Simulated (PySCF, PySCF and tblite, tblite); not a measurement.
# C7H12Si: telling isomers apart by computed NMR

Aim: see whether computed shieldings tell isomers of C7H12Si apart.

Computed with tblite 0.8.0 (tight binding) and PySCF 2.14.0 (DFT, with response routines of our own); each step states its level. Atoms count from 0 throughout.

### Step 1. The molecule as given

20 atoms, charge 0, multiplicity 1; geometry from: MMFF94s geometry. This is the first candidate.

Bonds of the start (Å): C1–C2 1.54, C1–C5 1.54, C1–H11 1.10, C2–C3 1.53, C2–C7 1.55, C2–H12 1.09, C3–C4 1.32, C3–H13 1.08, C4–C5 1.52, C4–H14 1.09, C5–C6 1.54, C5–H15 1.08, C6–C7 1.56, C6–H16 1.09, C6–H17 1.10, C7–H18 1.10, C7–H19 1.10, Si0–C1 1.87, Si0–H10 1.48, Si0–H8 1.48, Si0–H9 1.49.

### Step 2. GFN2-xTB relaxation, isomer A, conformer 1

What the job is given:

```
{"job": {"xc": "GFN2-xTB", "basis": "xTB", "kind": "relax"}, "charge": 0, "multiplicity": 1}
Si     2.519500     0.119800    -0.160500
C      0.734500    -0.404200    -0.375900
C     -0.181500    -0.472200     0.865700
C     -0.488800     1.009500     1.061100
C     -0.519000     1.571500    -0.136700
C     -0.245400     0.480900    -1.159400
C     -1.496300    -0.419600    -1.181900
C     -1.456200    -1.080700     0.234400
H      3.184500     0.156600    -1.484900
H      2.638000     1.461600     0.472200
H      3.230000    -0.864300     0.684700
H      0.802900    -1.404700    -0.833300
H      0.192200    -0.983300     1.752200
H     -0.690500     1.479300     2.012700
H     -0.756600     2.611100    -0.367700
H      0.099300     0.838600    -2.117700
H     -2.422200     0.142600    -1.336000
H     -1.418100    -1.195200    -1.956700
H     -2.371200    -0.865600     0.808800
H     -1.360300    -2.170900     0.137900
```

Launch:

```console
> OMP_NUM_THREADS=1 python ens_run.py task.json out
```

One launch serves the whole session.

What it wrote:

```text
step      E/eV     max force
  0    -620.74157    1.027
  1    -620.78110    0.403
  2    -620.79438    0.362
  3    -620.79989    0.177
  4    -620.80519    0.181
  5    -620.81032    0.205
  6    -620.81301    0.156
  7    -620.81586    0.102
  8    -620.81758    0.105
  9    -620.81878    0.073
 10    -620.81958    0.065
 11    -620.82055    0.078
 12    -620.82198    0.096
 13    -620.82401    0.122
 14    -620.82617    0.110
 15    -620.82785    0.083
 16    -620.82901    0.071
 17    -620.82994    0.076
 18    -620.83070    0.064
 19    -620.83132    0.064
 20    -620.83191    0.063
 21    -620.83257    0.076
 22    -620.83333    0.079
 23    -620.83405    0.067
 24    -620.83461    0.052
 25    -620.83499    0.043
 26    -620.83527    0.037
 27    -620.83527    0.037
 28    -620.83540    0.027
 29    -620.83560    0.028
 30    -620.83567    0.032
 31    -620.83577    0.026
 32    -620.83584    0.019
 33    -620.83588    0.017
 34    -620.83592    0.016
 35    -620.83596    0.013
 36    -620.83599    0.015
 37    -620.83602    0.013
 38    -620.83606    0.018
 39    -620.83609    0.018
 40    -620.83612    0.010
 41    -620.83613    0.007
 42    -620.83614    0.006
 43    -620.83614    0.005
 44    -620.83615    0.004
 45    -620.83615    0.004
```

The energy fell by 0.095 eV, and the atoms moved 0.08 Å (root mean square).

### Step 3. Shieldings, isomer A, conformer 1: mPW1PW91/pcSseg-1 in acetonitrile

What the job is given:

```
{"job": {"xc": "mPW1PW91", "basis": "pcSseg-1", "solvent": "acetonitrile", "kind": "nmr", "pop": true}, "charge": 0, "multiplicity": 1}
Si     2.498245     0.187034    -0.128378
C      0.739533    -0.472811    -0.395119
C     -0.168050    -0.502030     0.843421
C     -0.424683     0.966389     1.043578
C     -0.454373     1.530541    -0.156695
C     -0.218171     0.444274    -1.169842
C     -1.510648    -0.408673    -1.159690
C     -1.475884    -1.063546     0.233342
H      3.157503     0.253724    -1.435857
H      2.512889     1.508803     0.493647
H      3.211439    -0.765204     0.727902
H      0.792370    -1.461977    -0.861362
H      0.188355    -1.048792     1.713782
H     -0.620779     1.419663     1.998557
H     -0.680842     2.550865    -0.408561
H      0.091833     0.771907    -2.159900
H     -2.397060     0.207605    -1.307840
H     -1.478097    -1.155607    -1.952963
H     -2.343561    -0.801354     0.838212
H     -1.425168    -2.150131     0.162519
```

What it wrote:

```text
coarse grid: 16672 points
cycle   1  E = -563.2306720606  dE =  1.123e+00  |g| = 4.023e-01  |ddm| = 4.017e+00
cycle   2  E = -563.2120003229  dE =  1.867e-02  |g| = 5.004e-01  |ddm| = 9.161e-01
cycle   3  E = -563.2751564815  dE = -6.316e-02  |g| = 5.367e-02  |ddm| = 5.788e-01
cycle   4  E = -563.2756773531  dE = -5.209e-04  |g| = 2.043e-02  |ddm| = 7.308e-02
cycle   5  E = -563.2757700689  dE = -9.272e-05  |g| = 5.962e-03  |ddm| = 2.223e-02
cycle   6  E = -563.2757784673  dE = -8.398e-06  |g| = 4.751e-04  |ddm| = 6.006e-03
final grid: 154848 points
cycle   7  E = -563.3261167854  dE = -5.284e-05  |g| = 6.309e-03  |ddm| = 4.807e-02
cycle   8  E = -563.3261089314  dE =  7.854e-06  |g| = 8.634e-03  |ddm| = 1.592e-02
cycle   9  E = -563.3261273494  dE = -1.842e-05  |g| = 4.490e-04  |ddm| = 9.039e-03
cycle  10  E = -563.3261273852  dE = -3.575e-08  |g| = 2.257e-04  |ddm| = 6.195e-04
cycle  11  E = -563.3261273972  dE = -1.203e-08  |g| = 4.747e-05  |ddm| = 2.332e-04
cycle  12  E = -563.3261273977  dE = -4.801e-10  |g| = 1.752e-05  |ddm| = 5.818e-05
converged SCF energy = -563.3261273977

GIAO shielding tensors (ppm)
atom      isotropic    diamagn.    paramagn.     s11        s22        s33       span
  0 Si     420.125     879.363    -459.238    395.216    395.970    469.188     73.972
  1 C      136.569     249.451    -112.882    112.799    137.112    159.796     46.997
  2 C      137.828     245.073    -107.245    126.157    133.462    153.863     27.706
  3 C       40.572     254.270    -213.698    -71.495     34.239    158.972    230.467
  4 C       40.570     254.770    -214.200    -71.475     34.224    158.961    230.436
  5 C      137.817     247.138    -109.322    126.158    133.462    153.830     27.671
  6 C      157.300     247.781     -90.480    143.584    151.429    176.888     33.304
  7 C      157.306     247.326     -90.020    143.601    151.434    176.883     33.283
  8 H       28.193      28.873      -0.680     24.317     26.109     34.153      9.836
  9 H       28.022      28.580      -0.558     23.916     27.952     32.198      8.282
 10 H       28.192      28.845      -0.653     24.317     26.108     34.152      9.835
 11 H       30.647      32.431      -1.783     25.018     29.597     37.328     12.310
 12 H       28.871      32.147      -3.275     24.807     26.678     35.129     10.322
 13 H       25.356      32.455      -7.099     23.772     25.302     26.993      3.220
 14 H       25.358      32.580      -7.222     23.774     25.305     26.995      3.221
 15 H       28.869      32.471      -3.602     24.804     26.676     35.128     10.323
 16 H       30.580      29.774       0.806     25.457     27.204     39.079     13.622
 17 H       29.837      30.048      -0.211     25.227     26.898     37.385     12.158
 18 H       30.581      29.758       0.822     25.458     27.204     39.080     13.622
 19 H       29.837      30.064      -0.227     25.227     26.897     37.386     12.159
```

It took 40 s on 1 thread of Arm Neoverse V1, shared host; peak memory 1.2 GiB.

In short: HOMO -6.91 eV, LUMO 0.31 eV; dipole 1.21 D.

### Step 4. Single-point energy, isomer A, conformer 1: B3LYP/def2-SVP in acetonitrile

Changed since step 3:

```diff
@@ -1,2 +1,2 @@
-{"job": {"xc": "mPW1PW91", "basis": "pcSseg-1", "solvent": "acetonitrile", "kind": "nmr", "pop": true}, "charge": 0, "multiplicity": 1}
+{"job": {"xc": "B3LYP", "basis": "def2-SVP", "solvent": "acetonitrile", "kind": "sp"}, "charge": 0, "multiplicity": 1}
 Si     2.498245     0.187034    -0.128378
```

What it wrote:

```text
coarse grid: 16672 points
cycle   1  E = -562.9958000947  dE =  9.953e-01  |g| = 4.355e-01  |ddm| = 4.844e+00
cycle   2  E = -562.9619863096  dE =  3.381e-02  |g| = 5.790e-01  |ddm| = 1.376e+00
cycle   3  E = -563.0500647339  dE = -8.808e-02  |g| = 5.848e-02  |ddm| = 9.059e-01
cycle   4  E = -563.0507186796  dE = -6.539e-04  |g| = 2.350e-02  |ddm| = 1.142e-01
cycle   5  E = -563.0508474943  dE = -1.288e-04  |g| = 6.455e-03  |ddm| = 3.145e-02
cycle   6  E = -563.0508578494  dE = -1.036e-05  |g| = 6.743e-04  |ddm| = 9.187e-03
cycle   7  E = -563.0508579479  dE = -9.853e-08  |g| = 3.137e-04  |ddm| = 1.170e-03
final grid: 154848 points
cycle   8  E = -563.1455014397  dE = -5.505e-05  |g| = 5.864e-03  |ddm| = 6.408e-02
cycle   9  E = -563.1454933651  dE =  8.075e-06  |g| = 8.223e-03  |ddm| = 1.949e-02
cycle  10  E = -563.1455107991  dE = -1.743e-05  |g| = 5.556e-04  |ddm| = 1.212e-02
cycle  11  E = -563.1455108670  dE = -6.790e-08  |g| = 2.240e-04  |ddm| = 9.657e-04
cycle  12  E = -563.1455108787  dE = -1.163e-08  |g| = 7.596e-05  |ddm| = 3.114e-04
cycle  13  E = -563.1455108799  dE = -1.284e-09  |g| = 2.893e-05  |ddm| = 1.083e-04
cycle  14  E = -563.1455108802  dE = -2.144e-10  |g| = 4.580e-06  |ddm| = 3.480e-05
converged SCF energy = -563.1455108802
```

Wall time 17 s (1 thread of Arm Neoverse V1, shared host); peak memory 0.8 GiB.

Key values: HOMO -6.55 eV, LUMO 0.30 eV; dipole 1.20 D.

### Step 5. Averages, isomer A: properties at mPW1PW91/pcSseg-1 in acetonitrile

What the job is given:

```
{"job": {"study": "conf", "smiles": "[SiH3][C@@H]1[C@@H]2C=C[C@H]1CC2", "search": {"seed": 3719, "n_embed": 45, "ff_keep": 10, "window": 2.5, "nmax": 2, "temps": [250, 298.15, 350], "t_ref": 298.15, "order": 0.001}, "level": {"nmr": {"xc": "mPW1PW91", "basis": "pcSseg-1", "solvent": "acetonitrile"}, "sp": {"xc": "B3LYP", "basis": "def2-SVP", "solvent": "acetonitrile"}}, "kind": "conf"}, "charge": 0, "multiplicity": 1}
Si     2.498245     0.187034    -0.128378
C      0.739533    -0.472811    -0.395119
C     -0.168050    -0.502030     0.843421
C     -0.424683     0.966389     1.043578
C     -0.454373     1.530541    -0.156695
C     -0.218171     0.444274    -1.169842
C     -1.510648    -0.408673    -1.159690
C     -1.475884    -1.063546     0.233342
H      3.157503     0.253724    -1.435857
H      2.512889     1.508803     0.493647
H      3.211439    -0.765204     0.727902
H      0.792370    -1.461977    -0.861362
H      0.188355    -1.048792     1.713782
H     -0.620779     1.419663     1.998557
H     -0.680842     2.550865    -0.408561
H      0.091833     0.771907    -2.159900
H     -2.397060     0.207605    -1.307840
H     -1.478097    -1.155607    -1.952963
H     -2.343561    -0.801354     0.838212
H     -1.425168    -2.150131     0.162519
```

What it wrote:

```text
conformer  sym    E(xTB)   E(DFT)   G(298.15 K)  weight  dipole/D
    1     Cs      0.000    0.000    0.000   1.0000    1.203

mean shielding (ppm) by class
class atoms           250 K   298.15 K      350 K
  0 Si 0            420.125    420.125    420.125
  1 C  1            136.569    136.569    136.569
  2 C  2,5          137.822    137.822    137.822
  3 C  3,4           40.571     40.571     40.571
  4 C  6,7          157.303    157.303    157.303
  5 H  8,9,10        28.136     28.136     28.136
  6 H  11            30.647     30.647     30.647
  7 H  12,15          28.87      28.87      28.87
  8 H  13,14         25.357     25.357     25.357
  9 H  16,18          30.58      30.58      30.58
 10 H  17,19         29.837     29.837     29.837
```

The search (ETKDG and KDG, MMFF94s, GFN2-xTB) embedded 45 structures, kept 1 distinct ones after the force field and 1 after xTB; 1 was carried on (window 2.5 kcal/mol at the search's own energies). Energies: B3LYP/def2-SVP in acetonitrile with D3(BJ).

Conformer by conformer (298 K):

| no. | group | mirror pair | ΔE xTB | ΔE DFT | ΔG | weight (%) | μ (D) | A, B, C (GHz) |
| --- | --- | --- | --- | --- | --- | --- | --- | --- |
| 1 | Cs | no | 0.00 | 0.00 | 0.00 | 100.0 | 1.20 | 3.17, 1.42, 1.39 |

Energies in kcal/mol. ΔG holds xTB vibrations and rotation, symmetry numbers and mirror pairs.

Shifts against references run at the same level (13C TMS 187.0, 1H TMS 31.74, 29Si TMS 347.7 ppm of shielding), by class of atoms, at 298 K:

| atoms | environment | average |
| --- | --- | --- |
| C3, C4 | alkene CH | 146.4 |
| C1 | sp3 CH bonded to Si | 50.4 |
| C2, C5 | allylic sp3 CH | 49.2 |
| C6, C7 | sp3 CH2 in a ring | 29.7 |
| H13, H14 | hydrogen on an alkene CH | 6.38 |
| H8, H9, H10 | hydrogen on a silicon bonded to C | 3.60 |
| H12, H15 | hydrogen on an allylic sp3 CH | 2.87 |
| H17, H19 | hydrogen on an sp3 CH2 in a ring | 1.90 |
| H16, H18 | hydrogen on an sp3 CH2 in a ring | 1.16 |
| H11 | hydrogen on an sp3 CH bonded to Si | 1.09 |
| Si0 | silicon bonded to C, 3 H | -72.5 |

Effective distances for nuclear Overhauser effects, ⟨r⁻⁶⟩^(−1/6) over all pairs of two classes (Å): H16···H17 1.97; H11···H17 2.54; H11···H12 2.68; H12···H17 2.77; H12···H13 2.91; H12···H16 2.99; H8···H11 3.12; H13···H16 3.31.

### Step 6. GFN2-xTB relaxation, isomer B, conformer 1

What the job is given:

```
{"job": {"xc": "GFN2-xTB", "basis": "xTB", "kind": "relax"}, "charge": 0, "multiplicity": 1}
Si     2.279700     0.927600    -0.542600
C      0.912200    -0.337700    -0.399300
C      0.339900    -0.599600     1.044900
C     -1.196900    -0.577100     0.790000
C     -1.597600     0.830400     0.471700
C     -1.117400     1.101900    -0.759800
C     -0.373500    -0.128000    -1.236200
C     -1.283100    -1.187900    -0.599500
H      1.830000     2.261400    -0.064400
H      2.695000     1.044800    -1.955100
H      3.442600     0.511000     0.264500
H      1.367700    -1.290600    -0.718300
H      0.627400     0.154800     1.792500
H      0.656000    -1.581400     1.399700
H     -1.810300    -1.059600     1.563200
H     -2.139500     1.508300     1.122600
H     -1.187300     2.043500    -1.284300
H     -0.264600    -0.215800    -2.315400
H     -2.307600    -1.188200    -1.009100
H     -0.878000    -2.207200    -0.657200
```

What it wrote:

```text
step      E/eV     max force
  0    -620.67117    1.366
  1    -620.72710    0.987
  2    -620.74659    0.327
  3    -620.75611    0.217
  4    -620.76632    0.198
  5    -620.77221    0.166
  6    -620.77725    0.160
  7    -620.78087    0.142
  8    -620.78438    0.140
  9    -620.78691    0.100
 10    -620.78870    0.098
 11    -620.79022    0.086
 12    -620.79203    0.092
 13    -620.79431    0.110
 14    -620.79683    0.115
 15    -620.79910    0.099
 16    -620.80092    0.097
 17    -620.80232    0.085
 18    -620.80326    0.073
 19    -620.80382    0.045
 20    -620.80423    0.042
 21    -620.80466    0.051
 22    -620.80517    0.057
 23    -620.80572    0.064
 24    -620.80636    0.071
 25    -620.80713    0.073
 26    -620.80802    0.074
 27    -620.80886    0.062
 28    -620.80953    0.049
 29    -620.81012    0.058
 30    -620.81069    0.051
 31    -620.81117    0.049
 32    -620.81149    0.035
 33    -620.81149    0.035
 34    -620.81163    0.032
 35    -620.81210    0.038
 36    -620.81222    0.045
 37    -620.81253    0.053
 38    -620.81282    0.055
 39    -620.81304    0.036
 40    -620.81323    0.037
 41    -620.81341    0.033
 42    -620.81357    0.030
 43    -620.81370    0.022
 44    -620.81379    0.020
 45    -620.81386    0.023
 46    -620.81394    0.024
 47    -620.81404    0.020
 48    -620.81415    0.026
 49    -620.81426    0.024
 50    -620.81438    0.030
 51    -620.81450    0.028
 52    -620.81460    0.020
 53    -620.81469    0.020
 54    -620.81477    0.018
 55    -620.81484    0.021
 56    -620.81491    0.019
 57    -620.81498    0.017
 58    -620.81504    0.016
 59    -620.81511    0.016
 60    -620.81517    0.019
 61    -620.81524    0.019
 62    -620.81531    0.019
 63    -620.81539    0.021
 64    -620.81549    0.024
 65    -620.81560    0.031
 66    -620.81570    0.026
 67    -620.81577    0.016
 68    -620.81581    0.014
 69    -620.81585    0.012
 70    -620.81587    0.011
 71    -620.81589    0.009
 72    -620.81591    0.008
 73    -620.81592    0.008
 74    -620.81593    0.008
 75    -620.81593    0.008
 76    -620.81595    0.012
 77    -620.81596    0.012
 78    -620.81598    0.009
 79    -620.81600    0.008
 80    -620.81601    0.009
 81    -620.81603    0.009
 82    -620.81605    0.013
 83    -620.81608    0.014
 84    -620.81612    0.012
 85    -620.81617    0.018
 86    -620.81621    0.020
 87    -620.81626    0.017
 88    -620.81629    0.013
 89    -620.81632    0.013
 90    -620.81635    0.015
 91    -620.81639    0.015
 92    -620.81642    0.015
 93    -620.81645    0.013
 94    -620.81648    0.015
 95    -620.81650    0.012
 96    -620.81652    0.012
 97    -620.81654    0.010
 98    -620.81656    0.009
 99    -620.81657    0.009
100    -620.81659    0.008
101    -620.81659    0.006
102    -620.81660    0.003
```

Gain 0.145 eV; displacement 0.14 Å root mean square.

### Step 7. Shieldings, isomer B, conformer 1: mPW1PW91/pcSseg-1 in acetonitrile

What the job is given:

```
{"job": {"xc": "mPW1PW91", "basis": "pcSseg-1", "solvent": "acetonitrile", "kind": "nmr", "pop": false}, "charge": 0, "multiplicity": 1}
Si     2.166077     1.005117    -0.509038
C      0.906739    -0.414075    -0.392188
C      0.322273    -0.641885     1.019152
C     -1.204048    -0.563526     0.785236
C     -1.480208     0.873532     0.426687
C     -0.984820     1.081269    -0.786231
C     -0.370296    -0.210962    -1.249946
C     -1.318946    -1.219376    -0.593995
H      1.647109     2.216522     0.125062
H      2.461529     1.264087    -1.919783
H      3.390379     0.592108     0.182649
H      1.385915    -1.337721    -0.732831
H      0.645576     0.110366     1.739694
H      0.598290    -1.621687     1.410530
H     -1.803803    -0.981148     1.591313
H     -1.933565     1.584371     1.093626
H     -0.944890     2.000669    -1.341722
H     -0.203051    -0.303600    -2.320902
H     -2.330327    -1.177516    -0.997687
H     -0.955080    -2.245868    -0.621725
```

What it wrote:

```text
coarse grid: 16672 points
cycle   1  E = -563.2312661994  dE =  1.124e+00  |g| = 4.004e-01  |ddm| = 4.004e+00
cycle   2  E = -563.2128442953  dE =  1.842e-02  |g| = 4.981e-01  |ddm| = 8.893e-01
cycle   3  E = -563.2753844548  dE = -6.254e-02  |g| = 5.360e-02  |ddm| = 5.565e-01
cycle   4  E = -563.2759041121  dE = -5.197e-04  |g| = 2.044e-02  |ddm| = 7.000e-02
cycle   5  E = -563.2759949470  dE = -9.083e-05  |g| = 6.966e-03  |ddm| = 2.278e-02
cycle   6  E = -563.2760059640  dE = -1.102e-05  |g| = 1.883e-03  |ddm| = 7.201e-03
cycle   7  E = -563.2760068327  dE = -8.687e-07  |g| = 2.826e-04  |ddm| = 1.646e-03
final grid: 154848 points
cycle   8  E = -563.3259039876  dE = -5.151e-05  |g| = 6.095e-03  |ddm| = 4.862e-02
cycle   9  E = -563.3258959164  dE =  8.071e-06  |g| = 8.535e-03  |ddm| = 1.549e-02
cycle  10  E = -563.3259138799  dE = -1.796e-05  |g| = 4.578e-04  |ddm| = 8.654e-03
cycle  11  E = -563.3259139129  dE = -3.301e-08  |g| = 2.788e-04  |ddm| = 6.393e-04
cycle  12  E = -563.3259139318  dE = -1.881e-08  |g| = 7.076e-05  |ddm| = 2.745e-04
cycle  13  E = -563.3259139328  dE = -1.053e-09  |g| = 2.451e-05  |ddm| = 7.420e-05
cycle  14  E = -563.3259139330  dE = -1.487e-10  |g| = 2.751e-06  |ddm| = 2.424e-05
converged SCF energy = -563.3259139330

GIAO shielding tensors (ppm)
atom      isotropic    diamagn.    paramagn.     s11        s22        s33       span
  0 Si     414.389     879.218    -464.830    373.822    402.788    466.557     92.735
  1 C      166.055     249.880     -83.825    152.643    163.624    181.897     29.254
  2 C      156.619     245.516     -88.897    139.444    159.951    170.462     31.018
  3 C      140.102     247.365    -107.262    130.936    138.412    150.958     20.022
  4 C       41.050     253.499    -212.450    -68.904     33.586    158.467    227.371
  5 C       42.841     254.576    -211.735    -69.510     39.245    158.787    228.297
  6 C      137.740     245.169    -107.430    126.497    133.931    152.791     26.294
  7 C      131.217     249.145    -117.928    106.674    131.187    155.789     49.115
  8 H       28.484      28.867      -0.383     24.460     28.010     32.983      8.523
  9 H       27.978      28.999      -1.021     24.192     25.819     33.923      9.731
 10 H       28.107      28.565      -0.458     24.391     25.766     34.164      9.773
 11 H       30.272      31.403      -1.131     26.352     26.846     37.620     11.268
 12 H       30.878      30.452       0.426     25.635     29.049     37.950     12.315
 13 H       29.598      30.349      -0.751     24.735     26.982     37.077     12.342
 14 H       28.852      31.563      -2.712     24.824     25.654     36.077     11.253
 15 H       25.272      31.867      -6.595     24.378     25.106     26.332      1.955
 16 H       25.292      32.312      -7.020     23.964     25.381     26.531      2.566
 17 H       28.861      31.994      -3.132     24.959     26.389     35.236     10.277
 18 H       30.253      31.165      -0.912     26.414     26.898     37.446     11.032
 19 H       30.525      31.285      -0.760     25.815     27.056     38.703     12.889
```

It took 41 s on 1 thread of Arm Neoverse V1, shared host; peak memory 1.1 GiB.

This run: HOMO -6.95 eV, LUMO 0.29 eV; dipole 1.01 D.

### Step 8. Single-point energy, isomer B, conformer 1: B3LYP/def2-SVP in acetonitrile

Changed since step 7:

```diff
@@ -1,2 +1,2 @@
-{"job": {"xc": "mPW1PW91", "basis": "pcSseg-1", "solvent": "acetonitrile", "kind": "nmr", "pop": false}, "charge": 0, "multiplicity": 1}
+{"job": {"xc": "B3LYP", "basis": "def2-SVP", "solvent": "acetonitrile", "kind": "sp"}, "charge": 0, "multiplicity": 1}
 Si     2.166077     1.005117    -0.509038
```

What it wrote:

```text
coarse grid: 16672 points
cycle   1  E = -562.9966916516  dE =  9.952e-01  |g| = 4.332e-01  |ddm| = 4.787e+00
cycle   2  E = -562.9634456475  dE =  3.325e-02  |g| = 5.755e-01  |ddm| = 1.323e+00
cycle   3  E = -563.0503777062  dE = -8.693e-02  |g| = 5.884e-02  |ddm| = 8.642e-01
cycle   4  E = -563.0510410182  dE = -6.633e-04  |g| = 2.380e-02  |ddm| = 1.077e-01
cycle   5  E = -563.0511705042  dE = -1.295e-04  |g| = 7.967e-03  |ddm| = 3.310e-02
cycle   6  E = -563.0511849550  dE = -1.445e-05  |g| = 2.706e-03  |ddm| = 1.160e-02
cycle   7  E = -563.0511868288  dE = -1.874e-06  |g| = 3.450e-04  |ddm| = 2.927e-03
final grid: 154848 points
cycle   8  E = -563.1456167860  dE = -5.455e-05  |g| = 5.856e-03  |ddm| = 6.419e-02
cycle   9  E = -563.1456078634  dE =  8.923e-06  |g| = 8.428e-03  |ddm| = 1.864e-02
cycle  10  E = -563.1456260149  dE = -1.815e-05  |g| = 5.884e-04  |ddm| = 1.143e-02
cycle  11  E = -563.1456260850  dE = -7.009e-08  |g| = 2.899e-04  |ddm| = 9.791e-04
cycle  12  E = -563.1456261053  dE = -2.030e-08  |g| = 8.723e-05  |ddm| = 3.807e-04
cycle  13  E = -563.1456261071  dE = -1.811e-09  |g| = 2.549e-05  |ddm| = 1.217e-04
cycle  14  E = -563.1456261073  dE = -1.664e-10  |g| = 3.804e-06  |ddm| = 3.479e-05
converged SCF energy = -563.1456261073
```

It took 18 s on 1 thread of Arm Neoverse V1, shared host; peak memory 0.81 GiB.

Key values: HOMO -6.59 eV, LUMO 0.28 eV; dipole 1.00 D.

[end of part 1 of 4]
